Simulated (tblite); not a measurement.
## Ge: one setting at a time in tblite

Simulated with tblite 0.8.0. This is a test of settings. The cell was built from a prototype and was relaxed with r2SCAN in plane waves (unnamed code). Not every such cell is a known phase. All runs are without spin polarisation.

The symmetry is P6_3/mmc (No. 194, hexagonal); conventional cell a = 3.998 Å, c = 6.593 Å, 22.81 Å³ an atom. Ge has 4 Ge at 2.45–2.47 Å.

The base run uses GFN1-xTB on a cluster of 72 atoms.

```python
import json
from ase import Atoms
from ase.build import make_supercell
from ase.units import Bohr, GPa, Hartree
from tblite.interface import Calculator

atoms = Atoms(['Ge', 'Ge', 'Ge', 'Ge'],
              cell=[[3.99761521, 0.0, 0.0], [-1.9988076, 3.46203633, 0.0], [0.0, 0.0, 6.59281952]],
              scaled_positions=[[0.333333333, 0.666666667, 0.000369599], [0.666666667, 0.333333333, 0.500369599], [0.333333333, 0.666666667, 0.374630401], [0.666666667, 0.333333333, 0.874630401]],
              pbc=True)
cluster = make_supercell(atoms, [[3, 0, 0], [0, 3, 0], [0, 0, 2]])
calc = Calculator('GFN1-xTB', cluster.numbers, cluster.positions / Bohr, lattice=cluster.cell[:] / Bohr, periodic=cluster.pbc)
calc.set('temperature', 0.02 / Hartree)
calc.set('max-iter', 150)
res = calc.singlepoint()
levels = res.get('orbital-energies') * Hartree
nv = round(res.get('orbital-occupations').sum() / 2)
cells = len(cluster) // len(atoms)
out = {'energy_per_cell': res.get('energy') * Hartree / cells, 'homo': levels[nv - 1], 'lumo': levels[nv],
       'stress': (-res.get('virial') * Hartree / cluster.get_volume() / GPa).tolist(), 'charges': res.get('charges')[:len(atoms)].tolist(), 'electrons': 2 * nv / cells}
json.dump(out, open('results.json', 'w'))
for key, value in out.items():
    print(key, value)
```

Command: `python run.py`. It took 6.8 s on 1 thread of Arm Neoverse V2 (shared host), peak memory 0.15 GiB.

It converged with no gap at the points read and a pressure of 8.13 GPa (positive in compression). xTB was fitted to molecules, so gaps, charges and pressures of solids can be far off.

Each further run moved one setting: temperature (electronic temperature in eV); method (Hamiltonian); cluster (size of the cluster in conventional cells). Changes are from the base run, which isn't itself converged in every setting; energies of another Hamiltonian, functional, basis or charge aren't compared, and those at a high electronic temperature are mostly its entropy term.

| setting | how it ended | gap change (eV) | energy change (meV/atom) | pressure change (GPa) | time (s) |
| --- | --- | --- | --- | --- | --- |
| temperature = 0.3 | converged | 0.00 | -55.3 | -0.60 | 6.8 |
| method = IPEA1-xTB | converged | 0.00 | – | 13.84 | 6 |
| temperature = 2.0 (poor on purpose) | converged | 0.42 | -2684.7 | 22.74 | 6.7 |
| cluster = 1x1x1 (poor on purpose) | converged | 0.00 | 5102.5 | 84.24 | 0.83 |

The runs are scalar-relativistic, without spin-orbit coupling.
